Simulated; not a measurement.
# Zn2SeS: further runs on a relaxed guess, part 2 of 2

This session takes a relaxed cell of Zn2SeS and sets out to see whether it has a gap, which orbitals make up the states near it and how charge is shared, tighten the relaxation and compute its phonons.

DFT PBE, scalar-relativistic, plane waves, PAW.

## (3) A stricter relaxation, on the response runs' mesh and smearing

Input file input.yaml:

```yaml
crystal:
  lattice:
    - [3.9495058258, 0.0, 0.0]
    - [-1.9747529129, 3.4203723776, 0.0]
    - [0.0, 0.0, 12.9326384227]
  atoms:
    - { symbol: Zn, position: [0.0, 0.0, 0.0107956592] }
    - { symbol: Zn, position: [0.0, 0.0, 0.4895630634] }
    - { symbol: Zn, position: [0.3333333333, 0.6666666667, 0.2500188333] }
    - { symbol: Zn, position: [0.6666666667, 0.3333333333, 0.7502678236] }
    - { symbol: Se, position: [0.0, 0.0, 0.6814562717] }
    - { symbol: Se, position: [0.6666666667, 0.3333333333, 0.9418240479] }
    - { symbol: S, position: [0.0, 0.0, 0.1928741961] }
    - { symbol: S, position: [0.3333333333, 0.6666666667, 0.4332001048] }
basis:
  ecutwfc: 420
kpoints:
  mp_grid: { grid: [12, 12, 2] }
hamiltonian:
  xc: pbe
scf:
  occupations: { method: fixed }
output:
  forces: true
  stress: true
  eigenvalues: true
  write_density: true
  write_potential: true
  elf: true
  volumetric_format: npy
relax:
  adjacent_minimum: "off"
  f_tol: 0.001
  max_steps: 60
  cell: { stress_tol: 0.01 }
```

Started as:

```bash
dft run input.yaml --threads 1 --pin off --max-ram 2560MiB --backend cpu --events-out ev --progress --plain --runs-dir out
```

The program printed (excerpt; [...] marks lines left out):

```text
Warning: RAYON_NUM_THREADS=1 ignored (pool sized by the plan → 1); use --threads N
[...]
Pseudopotentials: kind: paw
Pseudopotential: Zn, paw, valence charge 12, recommended cutoff 420 eV (normal), Zn.paw
Pseudopotential: Se, paw, valence charge 16, recommended cutoff 420 eV (normal), Se.paw
Pseudopotential: S, paw, valence charge 6, recommended cutoff 420 eV (normal), S.paw
Functional definition: PBE
[...]
Crystal: 8 atoms, lattice volume = 174.704 Å³
Basis set: ecut = 420 eV, 3451 PW (Γ), exchange–correlation on 54×54×180 points (8 copies of the dense FFT grid, shifted against one another)
Bands: 56, of which v1, the nominal top of the filled ones, is band 46 counted from 1 (45 counted from 0)
Symmetry: 6 space group operations
Space group: P3m1 (ITA 156), of the structure as read, at distance tolerance 5.6e-5 Å
k-points: 38 of 288 (time reversal used)
[...]
  cell:  # Å, volume = 174.6759 Å³
    - [3.948651996360577, 0.0, 2.9027359752847623e-33]
    - [-1.9743259981802885, 3.419632939552398, -1.4513679876423812e-33]
    - [9.50499542483241e-33, 0.0, 12.93613874943653]
  atoms:
    - { symbol: Zn, position: [-1.006344175729744e-34, -5.396145973682129e-35, 0.010885950848035111] }
    - { symbol: Zn, position: [2.304524553056324e-34, 9.619216735694229e-35, 0.4895480273762764] }
    - { symbol: Zn, position: [0.33333333333333337, 0.6666666666666669, 0.2501106565719853] }
    - { symbol: Zn, position: [0.6666666666666667, 0.33333333333333337, 0.7502360281843593] }
    - { symbol: Se, position: [-1.0469806930839866e-34, -5.396145973682129e-35, 0.6814186430758584] }
    - { symbol: Se, position: [0.6666666666666667, 0.33333333333333337, 0.9418008892845481] }
    - { symbol: S, position: [1.2286642787535688e-34, -5.396145973682129e-35, 0.19284986650678593] }
    - { symbol: S, position: [0.33333333333333337, 0.6666666666666669, 0.43314993815215197] }
```

It took 75 s on 1 thread of Intel Xeon 6975P-C (Granite Rapids), shared host; peak memory 0.65 GiB.

Step by step:

```csv
step,energy from step 1 (eV/cell),largest force component (eV/Å),pressure (GPa),volume (Å³)
1,0.0000,0.0094,-0.01,174.70
2,0.0000,0.0041,0.00,174.69
3,0.0000,0.0007,0.00,174.68
4,0.0000,0.0007,0.00,174.68
```

Step 1 is the start. Step 4 repeats the geometry before it on a plane-wave basis chosen anew for that cell, so its energy need not be comparable with the rows above.

|  | before | after | change |
| --- | --- | --- | --- |
| a (Å) | 3.950 | 3.949 | 0.0 % |
| b (Å) | 3.950 | 3.949 | 0.0 % |
| c (Å) | 12.933 | 12.936 | 0.0 % |
| volume (Å³/atom) | 21.84 | 21.83 | 0.0 % |
| shortest distance (Å) | 2.355 | 2.354 | 0.0 % |
| space group (0.01 Å) | P3m1 | P3m1 | same |

The run keeps the 6 symmetry operations of the start, so it could not have lowered the symmetry.

Density in a lattice plane of the grid's cell (edges 3.95 and 12.94 Å, at 0.000 of the third edge), which holds Zn and Se and S.

Ten even steps from ' ' (0.02 e/Å³) to '@' (36.91 e/Å³):
```
                
                
                
                
                
##..          ..
--              
                
                
@@..          ..
..              
                
                
                
                
                
                
                
..              
@@..          ..
```
Columns run along the first of these edges and rows up along the second, over one cell in 8 and 20 even steps from the bottom left corner. Atoms in the plane (fractional): Zn at (1.00, 0.01), Zn at (0.00, 0.49), Se at (1.00, 0.68), S at (0.00, 0.19).

ELF in the same plane.

Ten even steps from ' ' (0.00) to '@' (0.84):
```
::::--##%%##--::
....--**##**--..
      ::--::    
----..........--
%%%%##::..::##%%
::##@@==..==@@##
++%%%%==  ==%%%%
@@%%**..  ..**%%
..::..      ..::
    ::==++==::  
  ..::##%%##::..
....--**##**--..
      ::--::    
++==..........==
@@@@%%::..::%%@@
  ##@@==..==@@##
@@@@%%--  --%%@@
**++--      --++
  ..............
    ::++##++::  
```
Columns run along the first of these edges and rows up along the second, over one cell in 8 and 20 even steps from the bottom left corner. Atoms in the plane (fractional): Zn at (1.00, 0.01), Zn at (0.00, 0.49), Se at (1.00, 0.68), S at (0.00, 0.19).

Both are smooth fields of the valence electrons: close to the nuclei they are not physical.

The highest ELF values outside the cores: 0.90 on the S–Zn line, 0.8 Å from S; 0.89 in the shell around S, 0.7 Å from S; 0.83 on the Se–Zn line, 0.9 Å from Se.

## (4) Variant: ecutwfc 350 eV, mp_grid.grid [15, 15, 2], xc lda

Input file input.yaml:

```yaml
crystal:
  lattice:
    - [3.9486519964, 0.0, 0.0]
    - [-1.9743259982, 3.4196329396, 0.0]
    - [0.0, 0.0, 12.9361387494]
  atoms:
    - { symbol: Zn, position: [0.0, 0.0, 0.0108859508] }
    - { symbol: Zn, position: [0.0, 0.0, 0.4895480274] }
    - { symbol: Zn, position: [0.3333333333, 0.6666666667, 0.2501106566] }
    - { symbol: Zn, position: [0.6666666667, 0.3333333333, 0.7502360282] }
    - { symbol: Se, position: [0.0, 0.0, 0.6814186431] }
    - { symbol: Se, position: [0.6666666667, 0.3333333333, 0.9418008893] }
    - { symbol: S, position: [0.0, 0.0, 0.1928498665] }
    - { symbol: S, position: [0.3333333333, 0.6666666667, 0.4331499382] }
basis:
  ecutwfc: "350 eV"
kpoints:
  mp_grid: { grid: [15, 15, 2] }
hamiltonian:
  xc: lda
scf:
  occupations: { method: fixed }
output:
  forces: true
  eigenvalues: true
  stress: true
```

Started as:

```bash
dft run input.yaml --threads 1 --pin off --max-ram 2560MiB --backend cpu --events-out ev --progress --plain --runs-dir out
```

The program printed (excerpt; [...] marks lines left out):

```text
Warning: basis.ecutwfc = 350 eV is below the records' recommended 420 eV, and the density's cutoff is lower with it unless basis.ecutrho_ratio is high enough to keep the records' density cutoff: compare with a run at a higher cutoff
Warning: RAYON_NUM_THREADS=1 ignored (pool sized by the plan → 1); use --threads N
[...]
[... 4 set-up lines as earlier in the session ...]
Functional definition: SPW92
[...]
Crystal: 8 atoms, lattice volume = 174.676 Å³
Basis set: ecut = 350 eV, 2571 PW (Γ)
Bands: 56, of which v1, the nominal top of the filled ones, is band 46 counted from 1 (45 counted from 0)
[... 2 set-up lines as earlier in the session ...]
k-points: 54 of 450 (time reversal used)
[...]
SCF iter   8: F=-25496.157566 eV  HF=-25496.157566 eV  |F-HF|=1.86e-8  |Δ(HF+E_count)|=   5.61e-7  Δρ=6.39e-6  dr2=5.62e-8  ethr=1.09e-10  ⟨swp⟩=9.7  Hψ=14828  notcnv=0
[...]
SCF converged after 8 iterations
Free energy (F): -25496.157566 eV
[...]
E sigma→0 (E₀):  -25496.157566 eV
Fermi energy:    5.873261 eV
[...]
--- Forces (eV/Å), atoms counted from 1 ---
  atom   1  Zn     0.00000000     0.00000000    -0.01950203
  atom   2  Zn     0.00000000    -0.00000000     0.01556458
  atom   3  Zn     0.00000000     0.00000000     0.03107070
  atom   4  Zn     0.00000000    -0.00000000    -0.04518438
  atom   5  Se     0.00000000     0.00000000     0.04344753
  atom   6  Se     0.00000000    -0.00000000     0.04634451
  atom   7  S      0.00000000    -0.00000000    -0.03974056
  atom   8  S      0.00000000     0.00000000    -0.03185900
[...]
--- Stress (GPa, compression-positive) ---
       -5.423449       0.000000      -0.000000
        0.000000      -5.423449      -0.000000
       -0.000000      -0.000000      -5.463354
  P = ⅓ Tr σ = -5.4368 GPa (-54.368 kbar)
--- Band table (eV; the first three rows and the last of 54) ---
[...]
```

It took 18 s on 1 thread of Intel Xeon 6975P-C (Granite Rapids), shared host; peak memory 0.58 GiB.

| run | ending | energy change | pressure (GPa) | gap (eV) | force (eV/Å) | cycles | time |
| --- | --- | --- | --- | --- | --- | --- | --- |
| step 3 | converged | - | 0.0 | 1.33 | 0.00 | 25 | 75 s |
| variant | converged | not comparable | -5.4 | 1.09 | 0.05 | 8 | 18 s |

Total energies don't compare across a change of functional; the pressure goes from 0.0 to -5.4 GPa, the gap on the mesh goes from 1.33 to 1.09 eV and the largest force goes from 0.00 to 0.05 eV/Å. The cutoff and k-point mesh changed too. The cutoff is under what these potentials recommend, as the log warns, so basis error is mixed in.

## (5) Force constants and dispersion

Input file input.yaml:

```yaml
crystal:
  lattice:
    - [3.9486519964, 0.0, 0.0]
    - [-1.9743259982, 3.4196329396, 0.0]
    - [0.0, 0.0, 12.9361387494]
  atoms:
    - { symbol: Zn, position: [0.0, 0.0, 0.0108859508] }
    - { symbol: Zn, position: [0.0, 0.0, 0.4895480274] }
    - { symbol: Zn, position: [0.3333333333, 0.6666666667, 0.2501106566] }
    - { symbol: Zn, position: [0.6666666667, 0.3333333333, 0.7502360282] }
    - { symbol: Se, position: [0.0, 0.0, 0.6814186431] }
    - { symbol: Se, position: [0.6666666667, 0.3333333333, 0.9418008893] }
    - { symbol: S, position: [0.0, 0.0, 0.1928498665] }
    - { symbol: S, position: [0.3333333333, 0.6666666667, 0.4331499382] }
basis:
  ecutwfc: 420
kpoints:
  mp_grid: { grid: [12, 12, 2] }
hamiltonian:
  xc: pbe
scf:
  occupations: { method: fixed }
output:
  eigenvalues: true
phonons:
  method: dfpt
  dielectric: true
  rigid_motions: translations
  eigenvectors: true
  qmesh: [2, 2, 1]
  temperatures: { t_max: 1000, t_step: 100 }
  qpath:
    path:
      - [[0.0, 0.0, 0.0], [0.5, 0.0, 0.0], [0.33333333, 0.33333333, 0.0], [0.0, 0.0, 0.0], [0.0, 0.0, 0.5], [0.5, 0.0, 0.5], [0.33333333, 0.33333333, 0.5], [0.0, 0.0, 0.5]]
      - [[0.5, 0.0, 0.5], [0.5, 0.0, 0.0]]
      - [[0.33333333, 0.33333333, 0.5], [0.33333333, 0.33333333, 0.0]]
    npoints: 8
```

Started as:

```bash
dft run input.yaml --threads 1 --pin off --max-ram 2560MiB --backend cpu --events-out ev --progress --plain --runs-dir out
```

The program printed:

```text
Warning: phonons: the dynamical matrix that this run interpolates holds no multipole term above the dipole-dipole one, and a site of this crystal is no centre of inversion, so its interpolated transverse optical and acoustic branches and sound speeds can stay off near Gamma, and the density of states and the thermodynamics with them. What a run solves at a wave vector of phonons.qpoints, Gamma apart, where the deck admits one, is free of this, and under fd what a larger phonons.supercell samples
Warning: RAYON_NUM_THREADS=1 ignored (pool sized by the plan → 1); use --threads N
[... 10 set-up lines as earlier in the session ...]
Crystal: 8 atoms, lattice volume = 174.676 Å³
Basis set: ecut = 420 eV, 3439 PW (Γ), exchange–correlation on 54×54×180 points (8 copies of the dense FFT grid, shifted against one another)
Bands: 56, of which v1, the nominal top of the filled ones, is band 46 counted from 1 (45 counted from 0)
[... 1 set-up line as earlier in the session ...]
k-points: 86 of 288 (irreducible under 2 space group operations, time reversal used)
[... 10 set-up lines as earlier in the session ...]
SCF iter   1: F=—  HF=-26024.431065 eV  |F-HF|=—  |Δ(HF+E_count)|=         —  Δρ=7.25e-4  dr2=2.02e-3  ethr=1.77e-3  ⟨swp⟩=5.0  Hψ=16927  notcnv=0  defer=678
preconditioner: auto → Resta (q_TF=auto, 2.452 Å⁻¹)  ε∞=5.9  [insulator: Δε(μ)=1.326 eV  Ē_g=10.769 eV  n_scr=52 (ndim 8)  ℏωp=23.8 eV  f_vac=0.081  ε∞_Penn≈5.9]
SCF iter   2: F=—  HF=-26024.430664 eV  |F-HF|=—  |Δ(HF+E_count)|=   4.01e-4  Δρ=4.36e-4  dr2=6.59e-4  ethr=2.20e-6  ⟨swp⟩=2.0  Hψ=9718  notcnv=0  defer=688
SCF iter   3: F=—  HF=-26024.430768 eV  |F-HF|=—  |Δ(HF+E_count)|=   1.04e-4  Δρ=2.95e-4  dr2=9.54e-5  ethr=7.17e-7  ⟨swp⟩=2.0  Hψ=8606  notcnv=0  defer=688
SCF iter   4: F=—  HF=-26024.430692 eV  |F-HF|=—  |Δ(HF+E_count)|=   7.57e-5  Δρ=9.27e-5  dr2=2.21e-5  ethr=1.04e-7  ⟨swp⟩=2.0  Hψ=8434  notcnv=0  defer=525
SCF iter   5: F=—  HF=-26024.430697 eV  |F-HF|=—  |Δ(HF+E_count)|=   4.97e-6  Δρ=5.69e-5  dr2=8.09e-6  ethr=2.40e-8  ⟨swp⟩=2.0  Hψ=8434  notcnv=0  defer=370
SCF iter   6: F=—  HF=-26024.430721 eV  |F-HF|=—  |Δ(HF+E_count)|=   2.40e-5  Δρ=1.95e-5  dr2=1.14e-6  ethr=8.79e-9  ⟨swp⟩=2.0  Hψ=8434  notcnv=0  defer=347
SCF iter   7: F=—  HF=-26024.430722 eV  |F-HF|=—  |Δ(HF+E_count)|=   5.90e-7  Δρ=7.33e-6  dr2=9.69e-8  ethr=1.24e-9  ⟨swp⟩=2.0  Hψ=7896  notcnv=0  defer=347
SCF iter   8: F=—  HF=-26024.430722 eV  |F-HF|=—  |Δ(HF+E_count)|=   1.69e-7  Δρ=4.88e-6  dr2=2.76e-8  ethr=1.05e-10  ⟨swp⟩=2.0  Hψ=8434  notcnv=0  defer=347
SCF iter   9: F=—  HF=-26024.430722 eV  |F-HF|=—  |Δ(HF+E_count)|=  5.97e-10  Δρ=2.47e-6  dr2=7.39e-9  ethr=2.99e-11  ⟨swp⟩=2.0  Hψ=7230  notcnv=0  defer=347
SCF iter  10: F=—  HF=-26024.430722 eV  |F-HF|=—  |Δ(HF+E_count)|=   2.66e-9  Δρ=6.13e-7  dr2=6.78e-10  ethr=8.03e-12  ⟨swp⟩=2.0  Hψ=7198  notcnv=0  defer=347
SCF iter  11: F=-26024.430722 eV  HF=-26024.430722 eV  |F-HF|=6.18e-11  |Δ(HF+E_count)|=   1.26e-9  Δρ=1.28e-7  dr2=3.96e-11  ethr=1.00e-12  ⟨swp⟩=12.2  Hψ=32812  notcnv=0
SCF 1 converged in 11 iterations: F = -26024.430722 eV  dr2 = 3.96e-11
DFPT response loops at Γ: preconditioner auto → Resta (q_TF=auto, 2.452 Å⁻¹)  ε∞=6.7 (no band partly filled); β = 1.00, the filter's whole step (`scf.mixing.beta` (0.50) is not read by the response loops at its default; to damp them type it under 1.00, their step now; it binds the ground state too); Broyden in place of MSR1
the run's response loops start from zero, take more passes and end by a threshold: the memory limit or budget leaves too little room for the subspace of the ground state's own states beside the solves, or none could be made (phonons.method)
── the response to a field inside a basis, on 12×12×4 k-points: an SCF that follows is theirs, and a resumed run solves both again ──
── the response to a field inside a basis, on 12×12×2 k-points: an SCF that follows is theirs, and a resumed run solves both again ──
Bands: 47, of which v1, the nominal top of the filled ones, is band 46 counted from 1 (45 counted from 0)
k-points: 78 of 288 (irreducible under 2 space group operations, time reversal used)
Initial density: handed on by an earlier stage of this run
Initial wavefunctions: pseudopotential atomic-orbital guess (no wavefunctions were taken with the density)
Eigensolver: Dense (78 Hₖ)
SCF iter   1: F=—  HF=-26024.132114 eV  |F-HF|=—  |Δ(HF+E_count)|=         —  Δρ=6.42e-4  dr2=2.97e-4  ethr=1.00e-1
preconditioner: auto → Resta (q_TF=auto, 2.452 Å⁻¹)  ε∞=8.1  [insulator: Δε(μ)=1.826 eV  Ē_g=8.958 eV  n_scr=52 (ndim 8)  ℏωp=23.8 eV  f_vac=0.078  ε∞_Penn≈8.1]
SCF iter   2: F=—  HF=-26024.132151 eV  |F-HF|=—  |Δ(HF+E_count)|=   3.70e-5  Δρ=2.57e-4  dr2=5.26e-5  ethr=3.23e-7
SCF iter   3: F=—  HF=-26024.132175 eV  |F-HF|=—  |Δ(HF+E_count)|=   2.38e-5  Δρ=1.65e-4  dr2=2.45e-5  ethr=5.72e-8
SCF iter   4: F=—  HF=-26024.132189 eV  |F-HF|=—  |Δ(HF+E_count)|=   1.36e-5  Δρ=2.81e-5  dr2=2.12e-6  ethr=2.67e-8
SCF iter   5: F=—  HF=-26024.132190 eV  |F-HF|=—  |Δ(HF+E_count)|=   1.04e-6  Δρ=1.62e-5  dr2=5.04e-7  ethr=2.31e-9
SCF iter   6: F=—  HF=-26024.132190 eV  |F-HF|=—  |Δ(HF+E_count)|=   1.15e-7  Δρ=8.48e-6  dr2=1.18e-7  ethr=5.48e-10
SCF iter   7: F=-26024.132190 eV  HF=-26024.132190 eV  |F-HF|=2.43e-8  |Δ(HF+E_count)|=   5.91e-8  Δρ=2.99e-6  dr2=1.42e-8  ethr=1.28e-10
SCF 1 converged in 7 iterations: F = -26024.132190 eV  dr2 = 1.42e-8
DFPT response loops at Γ: preconditioner auto → Resta (q_TF=auto, 2.452 Å⁻¹)  ε∞=5.7 (no band partly filled); β = 1.00, the filter's whole step (`scf.mixing.beta` (0.50) is not read by the response loops at its default; to damp them type it under 1.00, their step now; it binds the ground state too); Broyden in place of MSR1
WARN: field response: inside a basis, on 12×12×2 points, memory doesn't hold the 12×12×4 that were asked: take ε∞, Z* and everything formed from them with what they may err, as stated (eps_inf_uncertainty, zstar_uncertainty_e), and compare with field_mesh: kpoints on a denser kpoints.mp_grid
WARN: field response: ε∞ stands inside a basis, on 12×12×2 points; the force constants stand on the 12×12×2 k-mesh, whose period is 9.43 times the interband length at k = (0.0000, 0.0000, 0.0000), direct gap 1.333 eV, under 14: take them and everything formed from them as unconverged, and compare with a denser kpoints.mp_grid
NSCF: frozen V_eff on 38 k-points
NSCF: frozen V_eff on 172 k-points
DFPT response loops at q = (0, -0.5, 0) (fractional): preconditioner auto → Resta (q_TF=auto, 2.452 Å⁻¹)  ε∞=6.7 (no band partly filled); β = 1.00, the filter's whole step (`scf.mixing.beta` (0.50) is not read by the response loops at its default; to damp them type it under 1.00, their step now; it binds the ground state too); Broyden in place of MSR1
```

Run time: 49 min. Hardware: 1 thread of Intel Xeon 6975P-C (Granite Rapids), shared host.

Time ran out before the run ended; nothing from it is used below.

## (6) Linear response at Γ

Edit input.yaml of step 5 so:

```diff
@@ -29,9 +29 @@
   eigenvectors: true
-  qmesh: [2, 2, 1]
-  temperatures: { t_max: 1000, t_step: 100 }
-  qpath:
-    path:
-      - [[0.0, 0.0, 0.0], [0.5, 0.0, 0.0], [0.33333333, 0.33333333, 0.0], [0.0, 0.0, 0.0], [0.0, 0.0, 0.5], [0.5, 0.0, 0.5], [0.33333333, 0.33333333, 0.5], [0.0, 0.0, 0.5]]
-      - [[0.5, 0.0, 0.5], [0.5, 0.0, 0.0]]
-      - [[0.33333333, 0.33333333, 0.5], [0.33333333, 0.33333333, 0.0]]
-    npoints: 8
```

Started as:

```bash
dft run input.yaml --threads 1 --pin off --max-ram 2560MiB --backend cpu --events-out ev --progress --plain --runs-dir out
```

The program printed:

```text
Warning: RAYON_NUM_THREADS=1 ignored (pool sized by the plan → 1); use --threads N
[... 10 set-up lines as earlier in the session ...]
Crystal: 8 atoms, lattice volume = 174.676 Å³
Basis set: ecut = 420 eV, 3439 PW (Γ), exchange–correlation on 54×54×180 points (8 copies of the dense FFT grid, shifted against one another)
Bands: 56, of which v1, the nominal top of the filled ones, is band 46 counted from 1 (45 counted from 0)
[... 1 set-up line as earlier in the session ...]
k-points: 86 of 288 (irreducible under 2 space group operations, time reversal used)
[... 10 set-up lines as earlier in the session ...]
SCF iter   1: F=—  HF=-26024.431065 eV  |F-HF|=—  |Δ(HF+E_count)|=         —  Δρ=7.25e-4  dr2=2.02e-3  ethr=1.77e-3  ⟨swp⟩=5.0  Hψ=16927  notcnv=0  defer=678
preconditioner: auto → Resta (q_TF=auto, 2.452 Å⁻¹)  ε∞=5.9  [insulator: Δε(μ)=1.326 eV  Ē_g=10.769 eV  n_scr=52 (ndim 8)  ℏωp=23.8 eV  f_vac=0.081  ε∞_Penn≈5.9]
SCF iter   2: F=—  HF=-26024.430664 eV  |F-HF|=—  |Δ(HF+E_count)|=   4.01e-4  Δρ=4.36e-4  dr2=6.59e-4  ethr=2.20e-6  ⟨swp⟩=2.0  Hψ=9718  notcnv=0  defer=688
SCF iter   3: F=—  HF=-26024.430768 eV  |F-HF|=—  |Δ(HF+E_count)|=   1.04e-4  Δρ=2.95e-4  dr2=9.54e-5  ethr=7.17e-7  ⟨swp⟩=2.0  Hψ=8606  notcnv=0  defer=688
SCF iter   4: F=—  HF=-26024.430692 eV  |F-HF|=—  |Δ(HF+E_count)|=   7.57e-5  Δρ=9.27e-5  dr2=2.21e-5  ethr=1.04e-7  ⟨swp⟩=2.0  Hψ=8434  notcnv=0  defer=525
SCF iter   5: F=—  HF=-26024.430697 eV  |F-HF|=—  |Δ(HF+E_count)|=   4.97e-6  Δρ=5.69e-5  dr2=8.09e-6  ethr=2.40e-8  ⟨swp⟩=2.0  Hψ=8434  notcnv=0  defer=370
SCF iter   6: F=—  HF=-26024.430721 eV  |F-HF|=—  |Δ(HF+E_count)|=   2.40e-5  Δρ=1.95e-5  dr2=1.14e-6  ethr=8.79e-9  ⟨swp⟩=2.0  Hψ=8434  notcnv=0  defer=347
SCF iter   7: F=—  HF=-26024.430722 eV  |F-HF|=—  |Δ(HF+E_count)|=   5.90e-7  Δρ=7.33e-6  dr2=9.69e-8  ethr=1.24e-9  ⟨swp⟩=2.0  Hψ=7896  notcnv=0  defer=347
SCF iter   8: F=—  HF=-26024.430722 eV  |F-HF|=—  |Δ(HF+E_count)|=   1.69e-7  Δρ=4.88e-6  dr2=2.76e-8  ethr=1.05e-10  ⟨swp⟩=2.0  Hψ=8434  notcnv=0  defer=347
SCF iter   9: F=—  HF=-26024.430722 eV  |F-HF|=—  |Δ(HF+E_count)|=  5.97e-10  Δρ=2.47e-6  dr2=7.39e-9  ethr=2.99e-11  ⟨swp⟩=2.0  Hψ=7230  notcnv=0  defer=347
SCF iter  10: F=—  HF=-26024.430722 eV  |F-HF|=—  |Δ(HF+E_count)|=   2.66e-9  Δρ=6.13e-7  dr2=6.78e-10  ethr=8.03e-12  ⟨swp⟩=2.0  Hψ=7198  notcnv=0  defer=347
SCF iter  11: F=-26024.430722 eV  HF=-26024.430722 eV  |F-HF|=6.18e-11  |Δ(HF+E_count)|=   1.26e-9  Δρ=1.28e-7  dr2=3.96e-11  ethr=1.00e-12  ⟨swp⟩=12.2  Hψ=32812  notcnv=0
SCF 1 converged in 11 iterations: F = -26024.430722 eV  dr2 = 3.96e-11
DFPT response loops at Γ: preconditioner auto → Resta (q_TF=auto, 2.452 Å⁻¹)  ε∞=6.7 (no band partly filled); β = 1.00, the filter's whole step (`scf.mixing.beta` (0.50) is not read by the response loops at its default; to damp them type it under 1.00, their step now; it binds the ground state too); Broyden in place of MSR1
the run's response loops start from zero, take more passes and end by a threshold: the memory limit or budget leaves too little room for the subspace of the ground state's own states beside the solves, or none could be made (phonons.method)
```

Wall time 16 min (1 thread of Intel Xeon 6975P-C (Granite Rapids), shared host).

Time ran out before the run ended; nothing from it is used below.

## (7) What came out

The summary covers parts 1 to 2.

```
     quantity                                   value
          gap             1.34 eV, direct on the path
Bader charges  Zn +0.74 to +0.89, Se -0.75, S -0.89 e
```

**Reading.** It has a gap of 1.34 eV, with the valence top at Γ and the conduction bottom at Γ on the path. Of the projected weight, the top eV of the valence band is Se 4p (71 %), and the lowest eV of the conduction band Zn 4s (59 %) and S 3s (15 %). Bader charges reach 0.9 e, yet ELF peaks on the S–Zn line (0.90): the bond is polar, with a covalent part.
